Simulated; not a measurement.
# CBCl2N: vertical spin-state energies in Python

Which spin state of CBCl2N lies lowest at this geometry? Wanted for CBCl2N: vertical spin-state energies.

Program: an electronic-structure code through its Python package. Level of theory: PBE0/6-31G*. These are calculated values, not measurements.

### 1 The system

Bond lengths: N1–C2 1.219 Å, C2–B3 1.563 Å, B3–Cl4 1.751 Å, B3–Cl5 1.841 Å. Angles: N1–C2–B3 178.6°, C2–B3–Cl4 119.5°, C2–B3–Cl5 118.6°, Cl4–B3–Cl5 121.7°.

No structure file is read: the coordinates are typed or built in the script.

### 2 Script

Contents of spin.py:

```python
import dft as az

GEOMETRY = """
N     1.48540   -1.08090    1.33320
C     0.67420   -0.49840    0.63450
B    -0.36090    0.22230   -0.28780
Cl   -1.71020   -0.68330   -0.93990
Cl   -0.03870    1.96670   -0.78140
"""

molecule = az.Crystal.molecule()
for line in GEOMETRY.strip().splitlines():
    symbol, *xyz = line.split()
    molecule = molecule.atom(symbol, [float(v) for v in xyz])

job = (
    molecule.calculation()
    .basis(gaussian="6-31G*")
    .functional("pbe0")
)
found = {}
for unpaired in [0, 2]:
    report = job.spin("collinear", total=unpaired).run(threads=1, backend="cpu").report
    s = unpaired / 2
    found[unpaired] = report["free_energy_ev"]
    print(f"2S+1 = {unpaired + 1}: E = {found[unpaired]:.5f} eV, <S^2> = {abs(report['mean_field']['state']['spin_squared']):.3f} (pure state {s * (s + 1):.2f})")
lowest = min(found, key=found.get)
for unpaired, e in found.items():
    print(f"multiplicity {unpaired + 1}: {(e - found[lowest]):.3f} eV above the lowest")
```

### 3 What the engine is handed

The package turns the script's settings into the engine's input (first run):

```yaml
crystal:
  periodic: [false, false, false]
  atoms:
    - { symbol: "N", position_ang: [1.4854, -1.0809, 1.3332] }
    - { symbol: C, position_ang: [0.6742, -0.4984, 0.6345] }
    - { symbol: B, position_ang: [-0.3609, 0.2223, -0.2878] }
    - { symbol: Cl, position_ang: [-1.7102, -0.6833, -0.9399] }
    - { symbol: Cl, position_ang: [-0.0387, 1.9667, -0.7814] }
basis:
  gaussian:
    orbitals: "6-31G*"
hamiltonian:
  xc: pbe0
magnetization:
  spin_polarized: true
  initial_magnetization: 0.0
```

### 4 The run

The run is started by

```bash
> python spin.py
```

Standard output:

```text
2S+1 = 1: E = -28236.84239 eV, <S^2> = 0.000 (pure state 0.00)
2S+1 = 3: E = -28232.60856 eV, <S^2> = 2.004 (pure state 2.00)
multiplicity 1: 0.000 eV above the lowest
multiplicity 3: 4.234 eV above the lowest
```

Run time: 18 s. Hardware: 1 thread of Arm Neoverse V1, shared host; peak memory 0.29 GiB.

### 5 What changed from run to run

The engine's inputs for the other runs:

Run 2, against run 1:

```diff
@@ -16 +16 @@
-  initial_magnetization: 0.0
+  initial_magnetization: 2.0
```

Lines on the test bed's own set-up are left out of the output.

### 6 What each run gave

From the records of these 2 runs:

| run | 2S+1 | energy from run 1 (eV) | <S²> | SCF cycles | CPU time (s) |
| --- | --- | --- | --- | --- | --- |
| 1 | 1 | 0.0000 | 0.00 | 17 | 3.8 |
| 2 | 3 | 4.2338 | 2.00 | 64 | 13 |

### 7 Summary of results

```
        quantity             value
   runs compared                 2
          lowest  run 1 (2S+1 = 1)
next above it by          4.234 eV
```

In words: In order: multiplicity 1 (+0.00 eV) and multiplicity 3 (+4.23 eV), all at the one geometry. The geometry is a force-field or estimated start, not a minimum of this method, and the basis set is short of its limit. All parts are taken at fixed geometry, without zero-point energy.
